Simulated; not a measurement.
# TaCuN2: the cost of one run

Method: DFT PBE+U (U_eff = 2 eV on Cu d, Ta d), plane waves, PAW, no spin–orbit coupling unless a run says so.

### Step 1. The starting structure

Symmetry: R-3m, No. 166, trigonal system. Conventional cell: a = 3.136 Å, b = 3.136 Å, c = 17.438 Å, α = 90.00°, β = 90.00°, γ = 120.00°. Ta (site symmetry -3m) has 6 N at 1.99 Å as nearest neighbours. Cu (site symmetry -3m) has 2 N at 2.08 Å as nearest neighbours. N (site symmetry 3m) is surrounded by 3 Ta at 1.99 Å and 1 Cu at 2.08 Å.

Coordinates:

```
Ta Cu N
1.0
     1.56800    0.90529    5.81267
    -1.56800    0.90529    5.81267
     0.00000   -1.81057    5.81267
Ta Cu N
1 1 2
Direct
  0.50000 0.50000 0.50000
  0.00000 0.00000 0.00000
  0.11900 0.11900 0.11900
  0.88100 0.88100 0.88100
```

Magnetic order typed: opposed in the cell.

An earlier series on this cell reached its lowest free state from «from atoms, symmetry kept, no search», perhaps among other starts (it ended without moments).

### Step 2. Random orbitals: single harmonics, second filling

Contents of input.yaml:

```yaml
crystal:
  lattice:
    - [1.56800068, 0.90528562, 5.81266905]
    - [-1.56800068, 0.90528562, 5.81266905]
    - [0.0, -1.81057123, 5.81266905]
  atoms:
    - { symbol: Ta, position: [0.5, 0.5, 0.5], spin: 1.0 }
    - { symbol: Cu, position: [0.0, 0.0, 0.0], spin: -1.0 }
    - { symbol: "N", position: [0.119, 0.119, 0.119] }
    - { symbol: "N", position: [0.881, 0.881, 0.881] }
basis:
  ecutwfc: 420
  ecutrho_ratio: 4
kpoints:
  mp_grid: { grid: [7, 7, 7] }
hamiltonian:
  xc: pbe
  hubbard:
    sites:
      - { site: 0, l: d, u_eff: 2.0, starting_ns: [{ spin: up, occupation_matrix: s0up }, { spin: down, occupation_matrix: s0down }] }
      - { site: 1, l: d, u_eff: 2.0, starting_ns: [{ spin: up, occupation_matrix: s1up }, { spin: down, occupation_matrix: s1down }] }
    occupation_matrices:
      s0up:
        matrix:
          - [0.02, 0.0, 0.0, 0.0, 0.0]
          - [0.0, 0.02, 0.0, 0.0, 0.0]
          - [0.0, 0.0, 0.02, 0.0, 0.0]
          - [0.0, 0.0, 0.0, 0.02, 0.0]
          - [0.0, 0.0, 0.0, 0.0, 0.97]
      s0down:
        matrix:
          - [0.02, 0.0, 0.0, 0.0, 0.0]
          - [0.0, 0.02, 0.0, 0.0, 0.0]
          - [0.0, 0.0, 0.02, 0.0, 0.0]
          - [0.0, 0.0, 0.0, 0.02, 0.0]
          - [0.0, 0.0, 0.0, 0.0, 0.02]
      s1up:
        matrix:
          - [0.97, 0.0, 0.0, 0.0, 0.0]
          - [0.0, 0.97, 0.0, 0.0, 0.0]
          - [0.0, 0.0, 0.97, 0.0, 0.0]
          - [0.0, 0.0, 0.0, 0.97, 0.0]
          - [0.0, 0.0, 0.0, 0.0, 0.02]
      s1down:
        matrix:
          - [0.97, 0.0, 0.0, 0.0, 0.0]
          - [0.0, 0.97, 0.0, 0.0, 0.0]
          - [0.0, 0.0, 0.97, 0.0, 0.0]
          - [0.0, 0.0, 0.0, 0.97, 0.0]
          - [0.0, 0.0, 0.0, 0.0, 0.97]
    ns_hold: { iters: 12 }
scf:
  occupations: { method: gaussian, width: 0.05 }
  lower_state_search: "off"
  max_iter: 150
output:
  forces: true
  stress: true
  eigenvalues: true
  populations: true
  hubbard: { sites: [{ site: 0, l: d }, { site: 1, l: d }] }
magnetization:
  spin_polarized: true
```

The typed matrices put 0.97 on the chosen orbitals and 0.02 on the others, and are held for 12 cycles.

Command:

```bash
dft run input.yaml --threads 2 --pin off --max-ram 3072MiB --backend cpu --events-out ev --progress --plain --runs-dir out
```

What time and memory should one allow on 2 threads of Arm Neoverse N1, shared host?

About 40 s, with a peak of 0.58 GiB.
